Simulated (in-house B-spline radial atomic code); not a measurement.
**Rf⁹⁶⁺: numerical settings, good and bad**

Aim: try Rf⁹⁶⁺ with numerical settings changed, some of them on purpose beyond sense, against a run with standard settings.

The numbers are computed with in-house B-spline radial atomic code version 1 (Dirac-Hartree-Fock, average of configuration, Fermi nucleus, basis-set limit), except any that are marked as measured or tabulated.

## 1. The system

| Quantity | Value |
| --- | --- |
| element | rutherfordium (Z = 104) |
| charge | +96 |
| electrons | 8 |
| configuration | [He] 2s2 2p4 |
| Hamiltonian | Dirac-Coulomb |
| nucleus | Fermi, rms radius 5.953 fm |

Outer shells as boxes (Hund's rule):

[He] 2s2 2p4
```
[He] core
2s [↑↓]
2p [↑↓][↑ ][↑ ]
```

The boxes draw the filling by Hund's rule, which heavy ions in jj coupling don't follow; these runs average over all states of the configuration.

A run counts as converged when the orbital gradient is under the tolerance times 104 hartree (or under the basis's noise floor) and the energy moved by less than 1e-8 hartree times the root of its size. Energy differences under 7e-05 hartree are noise.

Settings, as recorded:

```ini
Z = 104
electrons = 8.0
configuration = [He] 2s2 2p4
hamiltonian = dirac
method = hf
spin_polarised = False
nucleus = fermi
rms_radius = 5.953235317554127
mass_number = 267
atomic_mass = 267.121787
speed_of_light = 137.035999084
knot_spacing = 0.22
spline_order = 8
gauss_points = 12
box_radius = 0.62
max_iterations = 70
damping = 0.5
damped_steps = 3
diis_vectors = 10
tolerance = 1e-08
start = Thomas-Fermi
```

From the earlier run of the reference: total energy -21767.038831 hartree. Levels, eight at most:

| orbital | occupation | energy (eV) | <r> (bohr) |
| --- | --- | --- | --- |
| 1s1/2 | 2 | -170489.3 | 0.01122 |
| 2s1/2 | 2 | -42398.7 | 0.04535 |
| 2p1/2 | 1.33333 | -41742.8 | 0.03585 |
| 2p3/2 | 2.66667 | -34203.1 | 0.04719 |

## 2. Spline order 7; Gauss points an interval 3; cap on iterations 50

Changes to the settings of step 1:

```diff
@@ -12,6 +12,6 @@
 knot_spacing = 0.22
-spline_order = 8
-gauss_points = 12
+spline_order = 7
+gauss_points = 3
 box_radius = 0.62
-max_iterations = 70
+max_iterations = 50
 damping = 0.5
```

The run is started by

```bash
> python run_scf.py task.json out
```

task.json lists these runs, among others, and the program works through them in turn.

Results of the run (chosen fields of its result record, rounded):

```text
{
  "status": "converged",
  "scf [iteration, energy, orbital gradient]": [
    [1, -21749.3311045, 13.8],
    [2, -21767.0354161, 0.135],
    [3, -21767.0391164, 0.0659],
    [4, -21767.0400106, 0.0323],
    [5, -21767.0402954, 0.000665],
    [6, -21767.0402955, 2.9e-06],
    [7, -21767.0402955, 5.57e-08]
  ],
  "energy [hartree]": {"total": -21767.0402955, "kinetic": 31810.2019626, "nuclear": -54300.1055499, "coulomb": 888.767411898, "exact_exchange": -165.904120124},
  "orbitals [hartree, bohr; first row names the columns]": [
    ["name", "occ", "eps", "<r>"],
    ["1s1/2", 2.0, -6265.3656, 0.011219],
    ["2s1/2", 2.0, -1558.1228, 0.045354],
    ["2p1/2", 1.3333, -1534.0181, 0.035846],
    ["2p3/2", 2.6667, -1256.941, 0.047189]
  ],
  "sum_r [bohr^k]": {"-1": 522.5164, "1": 0.2867777, "2": 0.01479877},
  "energy_minus_base [hartree]": -0.00146496364
}
```

Wall time 0.14 s (1 thread, shared host).

energy_minus_base is the energy less that of the reference run.

## 3. Gauss points an interval 6; cap on iterations 60; starting potential bare nucleus

Changes to the settings of step 2:

```diff
@@ -12,6 +12,6 @@
 knot_spacing = 0.22
-spline_order = 7
-gauss_points = 3
+spline_order = 8
+gauss_points = 6
 box_radius = 0.62
-max_iterations = 50
+max_iterations = 60
 damping = 0.5
@@ -20,2 +20,2 @@
 tolerance = 1e-08
-start = Thomas-Fermi
+start = bare nucleus
```

Main fields:

```text
{
  "status": "converged",
  "scf [iteration, energy, orbital gradient]": [
    [1, -21753.9570785, 9.62],
    [2, -21767.0352122, 0.139],
    [3, -21767.0379561, 0.0682],
    [4, -21767.0386189, 0.0335],
    [5, -21767.03883, 0.000555],
    [6, -21767.0388301, 1.38e-06],
    [7, -21767.0388301, 2.92e-08]
  ],
  "energy [hartree]": {"total": -21767.0388301, "kinetic": 31810.1897574, "nuclear": -54300.0918387, "coulomb": 888.767330714, "exact_exchange": -165.904079546},
  "orbitals [hartree, bohr; first row names the columns]": [
    ["name", "occ", "eps", "<r>"],
    ["1s1/2", 2.0, -6265.3649, 0.011219],
    ["2s1/2", 2.0, -1558.1227, 0.045354],
    ["2p1/2", 1.3333, -1534.0181, 0.035846],
    ["2p3/2", 2.6667, -1256.941, 0.047189]
  ],
  "sum_r [bohr^k]": {"-1": 522.5163, "1": 0.2867777, "2": 0.01479876},
  "energy_minus_base [hartree]": 4.67465725e-07
}
```

Run time: 0.15 s. Hardware: 1 thread, shared host.

## 4. Spline order 6; cap on iterations 50; convergence tolerance 1e-13

Changes to the settings of step 3:

```diff
@@ -12,6 +12,6 @@
 knot_spacing = 0.22
-spline_order = 8
-gauss_points = 6
+spline_order = 6
+gauss_points = 12
 box_radius = 0.62
-max_iterations = 60
+max_iterations = 50
 damping = 0.5
@@ -19,3 +19,3 @@
 diis_vectors = 10
-tolerance = 1e-08
-start = bare nucleus
+tolerance = 1e-13
+start = Thomas-Fermi
```

Main fields:

```text
{
  "status": "converged",
  "scf [iteration, energy, orbital gradient]": [
    [1, -21749.3224149, 13.5],
    [2, -21767.0339659, 0.135],
    [3, -21767.0376676, 0.0661],
    [4, -21767.038562, 0.0325],
    [5, -21767.038847, 0.000668],
    [6, -21767.0388471, 2.91e-06],
    [7, -21767.0388471, 6.55e-09]
  ],
  "energy [hartree]": {"total": -21767.0388471, "kinetic": 31810.189923, "nuclear": -54300.0920239, "coulomb": 888.767333561, "exact_exchange": -165.904079759},
  "orbitals [hartree, bohr; first row names the columns]": [
    ["name", "occ", "eps", "<r>"],
    ["1s1/2", 2.0, -6265.3649, 0.011219],
    ["2s1/2", 2.0, -1558.1227, 0.045354],
    ["2p1/2", 1.3333, -1534.0181, 0.035846],
    ["2p3/2", 2.6667, -1256.941, 0.047189]
  ],
  "sum_r [bohr^k]": {"-1": 522.5163, "1": 0.2867777, "2": 0.01479876},
  "energy_minus_base [hartree]": -1.65627389e-05
}
```

It took 0.16 s on 1 thread, shared host.

## 5. Gauss points an interval 4; cap on iterations 50; convergence tolerance 0.01

Changes to the settings of step 4:

```diff
@@ -12,4 +12,4 @@
 knot_spacing = 0.22
-spline_order = 6
-gauss_points = 12
+spline_order = 8
+gauss_points = 4
 box_radius = 0.62
@@ -19,3 +19,3 @@
 diis_vectors = 10
-tolerance = 1e-13
+tolerance = 0.01
 start = Thomas-Fermi
```

Main fields:

```text
{
  "status": "converged",
  "scf [iteration, energy, orbital gradient]": [
    [1, -21749.3224325, 14.0],
    [2, -21767.0337774, 0.138],
    [3, -21767.037479, 0.0674],
    [4, -21767.0383735, 0.033],
    [5, -21767.0386584, 0.000668],
    [6, -21767.0386585, 3e-06]
  ],
  "energy [hartree]": {"total": -21767.0386585, "kinetic": 31810.1880165, "nuclear": -54300.089919, "coulomb": 888.767321003, "exact_exchange": -165.904077012},
  "orbitals [hartree, bohr; first row names the columns]": [
    ["name", "occ", "eps", "<r>"],
    ["1s1/2", 2.0, -6265.3649, 0.011219],
    ["2s1/2", 2.0, -1558.1227, 0.045354],
    ["2p1/2", 1.3333, -1534.0181, 0.035846],
    ["2p3/2", 2.6667, -1256.941, 0.047189]
  ],
  "sum_r [bohr^k]": {"-1": 522.5163, "1": 0.2867777, "2": 0.01479876},
  "energy_minus_base [hartree]": 0.000172000997
}
```

Run time: 0.13 s. Hardware: 1 thread, shared host.

## 6. Configuration [He] 2s2 2p4 4s2 4p6

Settings, as recorded:

```ini
Z = 104
electrons = 16.0
configuration = [He] 2s2 2p4 4s2 4p6
hamiltonian = dirac
method = hf
spin_polarised = False
nucleus = fermi
rms_radius = 5.953235317554127
mass_number = 267
atomic_mass = 267.121787
speed_of_light = 137.035999084
knot_spacing = 0.22
spline_order = 8
gauss_points = 12
box_radius = 0.62
max_iterations = 75
damping = 0.5
damped_steps = 3
diis_vectors = 10
tolerance = 1e-08
start = Thomas-Fermi
```

Main fields:

```text
{
  "status": "converged",
  "warnings": ["4s1/2 reaches the box edge", "4p1/2 reaches the box edge", "4p3/2 reaches the box edge"],
  "scf [iteration, energy, orbital gradient]": [
    [1, -24177.288611, 19.6],
    [2, -24235.402578, 0.498],
    [3, -24235.3637994, 0.252],
    [4, -24235.3544529, 0.127],
    [5, -24235.3515253, 0.003],
    [6, -24235.3515264, 0.000137],
    [7, -24235.3515264, 3.07e-07]
  ],
  "energy [hartree]": {"total": -24235.3515265, "kinetic": 34860.4587668, "nuclear": -60314.2407686, "coulomb": 1413.80336107, "exact_exchange": -195.372885675},
  "orbitals [hartree, bohr; first row names the columns]": [
    ["name", "occ", "eps", "<r>"],
    ["1s1/2", 2.0, -6211.9642, 0.011223],
    ["2s1/2", 2.0, -1511.3626, 0.045446],
    ["2p1/2", 1.3333, -1485.812, 0.035952],
    ["2p3/2", 2.6667, -1210.4412, 0.04735],
    ["4s1/2", 2.0, -314.29995, 0.21328],
    ["4p1/2", 2.0, -309.29695, 0.20534],
    ["4p3/2", 4.0, -278.53694, 0.22868]
  ],
  "sum_r [bohr^k]": {"-1": 580.3527, "1": 2.039497, "2": 0.453265},
  "energy_minus_base [hartree]": -2468.3127
}
```

Wall time 0.19 s (1 thread, shared host).

It converged, but the warnings show orbitals that are unbound or carry amplitude at the edge of the box (from a small box or a coarse basis), so the numbers can't be trusted as the atom's.

## 7. Configuration [He] 2s2 2p4 3p-1

In configurations, a minus sign after the shell means j = l − 1/2 and a plus sign j = l + 1/2; the count of electrons follows.

Changes to the settings of step 6:

```diff
@@ -1,4 +1,4 @@
 Z = 104
-electrons = 16.0
-configuration = [He] 2s2 2p4 4s2 4p6
+electrons = 9.0
+configuration = [He] 2s2 2p4 3p-1
 hamiltonian = dirac
@@ -15,3 +15,3 @@
 box_radius = 0.62
-max_iterations = 75
+max_iterations = 50
 damping = 0.5
```

Main fields:

```text
{
  "status": "converged",
  "scf [iteration, energy, orbital gradient]": [
    [1, -22370.9177913, 12.2],
    [2, -22392.808608, 0.211],
    [3, -22392.8148199, 0.103],
    [4, -22392.8163121, 0.0505],
    [5, -22392.8167838, 0.00105],
    [6, -22392.816784, 3e-06],
    [7, -22392.816784, 2.69e-08]
  ],
  "energy [hartree]": {"total": -22392.816784, "kinetic": 32734.5994898, "nuclear": -55945.6210989, "coulomb": 986.200337154, "exact_exchange": -167.995512101},
  "orbitals [hartree, bohr; first row names the columns]": [
    ["name", "occ", "eps", "<r>"],
    ["1s1/2", 2.0, -6251.0666, 0.011221],
    ["2s1/2", 2.0, -1546.9535, 0.045403],
    ["2p1/2", 1.3333, -1522.8336, 0.0358],
    ["2p3/2", 2.6667, -1245.8764, 0.047255],
    ["3p1/2", 1.0, -625.79009, 0.10311]
  ],
  "sum_r [bohr^k]": {"-1": 538.3401, "1": 0.3901028, "2": 0.02733915},
  "energy_minus_base [hartree]": -625.777953
}
```

Wall time 0.19 s (1 thread, shared host).

## 8. Another Hamiltonian or method

Changes to the settings of step 7:

```diff
@@ -1,6 +1,6 @@
 Z = 104
-electrons = 9.0
-configuration = [He] 2s2 2p4 3p-1
+electrons = 8.0
+configuration = [He] 2s2 2p4
 hamiltonian = dirac
-method = hf
+method = scan,scan
 spin_polarised = False
@@ -15,3 +15,3 @@
 box_radius = 0.62
-max_iterations = 50
+max_iterations = 70
 damping = 0.5
```

Main fields:

```text
{
  "status": "refused",
  "warnings": ["error: meta-GGAs are not served with the Dirac Hamiltonian"]
}
```

Wall time 0.09 s (1 thread, shared host).

Meta-GGA runs start from a PBE run whose iterations are not counted.

The program refused this input: this program has no meta-GGA with the Dirac Hamiltonian. To mend it, take X2C, or a GGA.

## 9. What each setting did

| run | outcome | iterations | energy less the reference (hartree) |
| --- | --- | --- | --- |
| reference | converged | 7 | 0 |
| spline order 7; Gauss points an interval 3; cap on iterations 50 | converged | 7 | -0.00146 |
| Gauss points an interval 6; cap on iterations 60; starting potential bare nucleus | converged | 7 | below noise |
| spline order 6; cap on iterations 50; convergence tolerance 1e-13 | converged | 7 | below noise |
| Gauss points an interval 4; cap on iterations 50; convergence tolerance 0.01 | converged | 6 | +0.000172 |
| Configuration [He] 2s2 2p4 4s2 4p6 | converged | 7 | other system or model |
| Configuration [He] 2s2 2p4 3p-1 | converged | 7 | other system or model |
| Another Hamiltonian or method | refused | - | - |

What this shows: Of 7 changed inputs, 2 gave the reference energy within 7e-05 hartree, 2 converged to another value, 2 changed the system or the model and 1 met a refusal. The worst converged miss is -0.00146 hartree (spline order 7; Gauss points an interval 3; cap on iterations 50): that the iterations converge says nothing of the basis, the quadrature or the box.
